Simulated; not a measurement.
# CH7Al2O4: the cost of one run

The runs use an electronic-structure code, Gaussian basis; PBE0-D4, def2-SVP first, then def2-TZVP.

**1. The system as given**

The guess: 14 atoms, charge 0, spin multiplicity 2.

Atoms are counted from 1 here; the program's logs count them from 0.

Bond lengths: Al1–O2 1.762 Å, Al1–C6 2.029 Å, Al1–H7 1.724 Å, Al1–O8 1.832 Å, O2–Al3 1.720 Å, Al3–O4 1.661 Å, Al3–O5 1.670 Å, O4–H9 0.946 Å, O5–H10 0.947 Å, C6–H11 1.092 Å, C6–H12 1.092 Å, C6–H13 1.090 Å, H7–O8 1.202 Å, O8–H14 0.962 Å. Angles: O2–Al1–C6 131.6°, O2–Al1–H7 44.3°, O2–Al1–O8 83.7°, C6–Al1–H7 175.0°, C6–Al1–O8 144.5°, H7–Al1–O8 39.4°, Al1–O2–Al3 176.1°, O2–Al3–O4 124.1°, O2–Al3–O5 111.2°, O4–Al3–O5 124.7°, Al3–O4–H9 152.0°, Al3–O5–H10 145.6°, Al1–C6–H11 112.3°, Al1–C6–H12 110.5°, Al1–C6–H13 110.3°, H11–C6–H12 107.8°, H11–C6–H13 107.9°, H12–C6–H13 107.9° and more.

Coordinates:

```
atom     x (Å)     y (Å)     z (Å)
 Al1  -0.33840  -1.29080   0.01500
  O2   0.22520   0.37370   0.14880
 Al3   0.72650   2.01900   0.17460
  O4  -0.22920   3.29020  -0.30480
  O5   2.29450   2.16450   0.73140
  C6  -2.07310  -2.07450  -0.68640
  H7   1.12310  -0.51820   0.50410
  O8   1.33990  -1.69420   0.62780
  H9  -1.03840   3.64620  -0.64090
 H10   2.99890   2.76380   0.93410
 H11  -2.26320  -1.79660  -1.72470
 H12  -2.91850  -1.72870  -0.08850
 H13  -2.04680  -3.16270  -0.63030
 H14   2.19960  -1.99160   0.93980
```

Distances that are to change: Al1–O8 1.83 Å, O2–H7 1.31 Å, Al1–O2 1.76 Å, H7–O8 1.20 Å.

**2. Relaxing the guess with the reacting distances held**

File hold/in.yaml:

```yaml
crystal:
  periodic: [false, false, false]
  atoms:
    - {symbol: Al, position_ang: [-0.338400, -1.290800, 0.015000]}
    - {symbol: O, position_ang: [0.225200, 0.373700, 0.148800]}
    - {symbol: Al, position_ang: [0.726500, 2.019000, 0.174600]}
    - {symbol: O, position_ang: [-0.229200, 3.290200, -0.304800]}
    - {symbol: O, position_ang: [2.294500, 2.164500, 0.731400]}
    - {symbol: C, position_ang: [-2.073100, -2.074500, -0.686400]}
    - {symbol: H, position_ang: [1.123100, -0.518200, 0.504100]}
    - {symbol: O, position_ang: [1.339900, -1.694200, 0.627800]}
    - {symbol: H, position_ang: [-1.038400, 3.646200, -0.640900]}
    - {symbol: H, position_ang: [2.998900, 2.763800, 0.934100]}
    - {symbol: H, position_ang: [-2.263200, -1.796600, -1.724700]}
    - {symbol: H, position_ang: [-2.918500, -1.728700, -0.088500]}
    - {symbol: H, position_ang: [-2.046800, -3.162700, -0.630300]}
    - {symbol: H, position_ang: [2.199600, -1.991600, 0.939800]}
basis:
  gaussian: {orbitals: def2-SVP}
magnetization: {spin_polarized: true, initial_magnetization: 1}
hamiltonian: {xc: pbe0, dispersion: d4}
relax: {f_tol: 0.04, max_steps: 150, escape_saddle: false, constraints: [{distance: [0, 7]}, {distance: [1, 6]}, {distance: [0, 1]}, {distance: [6, 7]}]}
```

Started as:

```
> dft run in.yaml --threads 4 --pin off --events-out ev --progress --plain --max-ram 46080MiB --backend cpu
```

**Question.** How long does this run take on 4 threads of AMD EPYC 7R13, shared host?

About 65 s.
